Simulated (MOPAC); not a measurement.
# C2H7GaSe (SMILES [CH3][Ga]([CH3])[SeH]) at PM6

What is the vertical ionisation energy of C2H7GaSe at PM6? 

Program for the calculation: MOPAC 23.2.5.

3 further runs of the same task are left out: 2 that didn't finish, 1 set aside as unsound or not needed.

## Step 1: The structure to begin with

C2H7GaSe: 11 atoms, total charge 0, spin state singlet. SMILES: `[CH3][Ga]([CH3])[SeH]`. Geometry: optimised at PM6.

Bond lengths: C1–Ga2 1.948 Å, Ga2–C3 1.945 Å, Ga2–Se4 2.589 Å, C1–H5 1.102 Å, C1–H6 1.102 Å, C1–H7 1.101 Å, C3–H8 1.102 Å, C3–H9 1.101 Å, C3–H10 1.103 Å, Se4–H11 1.469 Å. Some angles: C1–Ga2–C3 126.6°, C1–Ga2–Se4 117.0°, C3–Ga2–Se4 116.3°, Ga2–C1–H5 111.5°, Ga2–C1–H6 111.7°, Ga2–C1–H7 111.8°, Ga2–C3–H8 111.1°, Ga2–C3–H9 113.0°, Ga2–C3–H10 110.6°, Ga2–Se4–H11 92.9°.

## Step 2: The harmonic vibrations at PM6

File mol.mop:

```
PM6 THERMO FORCE AUX(PRECISION=9) THREADS=1
C2H7GaSe

C     -0.724100 +1     1.385473 +1    -0.721415 +1
Ga     0.047849 +1    -0.265009 +1    -0.033658 +1
C      1.065188 +1    -0.473944 +1     1.611217 +1
Se    -0.300140 +1    -2.405206 +1    -1.449259 +1
H     -1.820266 +1     1.312889 +1    -0.810982 +1
H     -0.336899 +1     1.628769 +1    -1.724077 +1
H     -0.504148 +1     2.243406 +1    -0.067145 +1
H      0.548226 +1     0.000441 +1     2.461338 +1
H      1.240309 +1    -1.527429 +1     1.878014 +1
H      2.054353 +1     0.006357 +1     1.519035 +1
H     -1.065710 +1    -1.690492 +1    -2.479230 +1
```

On the command line:

```bash
$ mopac mol.mop
```

mol.out:

```text
MOPAC v23.2.5
PM6 CALCULATION RESULTS
[...]
           Empirical Formula: C2 H7 Ga Se  =    11 atoms
      MOLECULAR POINT GROUP   :   C1
[...]
 DIPOLE           X         Y         Z       TOTAL
 POINT-CHG.    -1.458     1.801    -0.014     2.317
 HYBRID        -0.522    -0.035    -0.006     0.523
 SUM           -1.980     1.767    -0.020     2.653
          GRADIENT NORM =   0.03545
[...]
         ENERGY IS NOT MEANINGFULL. ZERO POINT ENERGY PRINTED
[...]
 FREQUENCY           -48.17         C  3 -- H 10         +34.2% (-99.9%)      0.0%
[...]
 FREQUENCY            62.05         C  1 -- H  5         +32.9% (865.1%)      0.0%
[...]
 FREQUENCY          2670.56         C  3 -- H  9         +40.9% ( 65.9%)     98.7%
[...]
 FREQUENCY          2671.88         C  1 -- H  7         +47.0% ( 70.6%)     99.2%
[...]
 FREQUENCY          2754.89         C  3 -- H  9         +26.9% ( 50.0%)     97.1%
[...]
 FREQUENCY          2758.86         C  1 -- H  7         +23.6% ( 46.8%)     96.2%
[...]
   TEMP. (K)   PARTITION FUNCTION   H.O.F.    ENTHALPY  HEAT CAPACITY ENTROPY
                                   KCAL/MOL   CAL/MOLE    CAL/K/MOL  CAL/K/MOL
 298.00  VIB.     0.4480D+03                  3350.3652    19.1380    23.3745
         ROT.     0.3403D+06                   888.2803     2.9808    28.2930
         INT.     0.1525D+09                  4238.6455    22.1188    51.6675
         TRA.     0.2330D+28                  1480.4672     4.9680    41.4641
         TOT.                       16.474    5719.1126    27.0868    93.1316
 200.00  VIB.     0.6227D+02                  1713.7571    14.3178    16.7789
         ROT.     0.1871D+06                   596.1613     2.9808    27.1043
[...]
           FORCE CONSTANT IN CARTESIAN COORDINATES (Millidynes/A)
    ATOM   CHEMICAL       X               Y               Z
   NUMBER   SYMBOL  FORCE CONSTANT  FORCE CONSTANT  FORCE CONSTANT
      1       C        5.217074        5.744094        5.558888
      2      Ga        5.401802        4.173746        1.026198
      3       C        5.661106        5.286454        5.554877
      4      Se        3.587247        2.614940        0.050255
      5       H        1.064916        1.229025        2.828494
      6       H        1.072492        1.340235        2.716773
      7       H        1.090029        3.558831        0.519989
      8       H        0.798108        2.087842        2.231048
      9       H        3.811945        0.766529        0.622595
     10       H        0.527581        1.335765        3.222694
[...]
 * JOB ENDED NORMALLY *
[...]
```

It took 0.18 s on 1 thread of Arm Neoverse V2, shared host.

## Step 3: The doublet cation: the energy at PM6

File job.mop:

```
PM6 UHF CHARGE=1 DOUBLET DISP 1SCF AUX(PRECISION=9) THREADS=1
PM6 energy

C -0.724100 1 1.385473 1 -0.721415 1
Ga 0.047849 1 -0.265009 1 -0.033658 1
C 1.065188 1 -0.473944 1 1.611217 1
Se -0.300140 1 -2.405206 1 -1.449259 1
H -1.820266 1 1.312889 1 -0.810982 1
H -0.336899 1 1.628769 1 -1.724077 1
H -0.504148 1 2.243406 1 -0.067145 1
H 0.548226 1 0.000441 1 2.461338 1
H 1.240309 1 -1.527429 1 1.878014 1
H 2.054353 1 0.006357 1 1.519035 1
H -1.065710 1 -1.690492 1 -2.479230 1
```

On the command line:

```bash
$ mopac job.mop
```

job.out, cut to the lines that bear on the results:

```text
MOPAC v23.2.5
PM6 CALCULATION RESULTS
[...]
           Empirical Formula: C2 H7 Ga Se  =    11 atoms
      MOLECULAR POINT GROUP   :   C1
[...]
     SCF FIELD WAS ACHIEVED
[...]
                              SUM =        205.84136 KCAL/MOL = FINAL HEAT OF FORMATION
          TOTAL ENERGY            =       -532.49389 EV
          ELECTRONIC ENERGY       =      -1714.37374 EV
          CORE-CORE REPULSION     =       1181.87986 EV
          COSMO AREA              =        142.46 SQUARE ANGSTROMS
          COSMO VOLUME            =        131.70 CUBIC ANGSTROMS
          IONIZATION POTENTIAL    =         14.936885 EV
          ALPHA SOMO LUMO (EV)    =        -15.459 -5.461
          BETA  SOMO LUMO (EV)    =        -14.937 -7.876
          NO. OF ALPHA ELECTRONS  =         12
          NO. OF BETA  ELECTRONS  =         11
          MOLECULAR WEIGHT        =        179.7723         POINT GROUP:  C1
[...]
                             CARTESIAN COORDINATES
   1    C       -0.724100000     1.385473000    -0.721415000
[...]
              NET ATOMIC CHARGES AND DIPOLE CONTRIBUTIONS
  ATOM NO.   TYPE          CHARGE      No. of ELECS.   s-Pop       p-Pop
    1          C          -0.529439        4.5294     1.09052     3.43892
    2         Ga           0.235449        2.7646     1.32222     1.44233
    3          C          -0.516464        4.5165     1.08996     3.42650
    4         Se           0.502437        5.4976     1.98894     3.50862
    5          H           0.192995        0.8070     0.80700
    6          H           0.191965        0.8080     0.80803
    7          H           0.208562        0.7914     0.79144
    8          H           0.205652        0.7943     0.79435
    9          H           0.186354        0.8136     0.81365
   10          H           0.204444        0.7956     0.79556
   11          H           0.118045        0.8820     0.88195
 DIPOLE           X         Y         Z       TOTAL
 POINT-CHG.    -0.478    -0.582    -1.095     1.329
 HYBRID        -0.302     0.119    -0.479     0.579
 SUM           -0.780    -0.463    -1.574     1.817
[...]
                    (S**2)  =    0.763380
[...]
 * JOB ENDED NORMALLY *
[...]
```

Run time: 0.04 s. Hardware: 1 thread of Arm Neoverse V2, shared host.

## Step 4: Outcome

Level: PM6.

| quantity | value |
| --- | --- |
| run 2, PM6: heat of formation | 16.5 kcal/mol |
| run 2, PM6: lowest harmonic wavenumber | 48i cm⁻¹ (imaginary) |
| run 2, PM6: highest harmonic wavenumber | 2759 cm⁻¹ |
| doublet cation: total energy | -19.56879 Eh |
| doublet cation: HOMO energy (over α and β) | -14.94 eV |
| doublet cation: LUMO energy (over α and β) | -7.88 eV |
| doublet cation: heat of formation | 205.8 kcal/mol |
| doublet cation: ⟨S²⟩ | 0.763 |
| vertical ionisation energy (to the doublet cation) | 8.212 eV |

What this shows: Removing an electron at fixed nuclei costs 8.21 eV (792 kJ/mol). 1 mode is imaginary (lowest 48i cm⁻¹): a first-order saddle point.
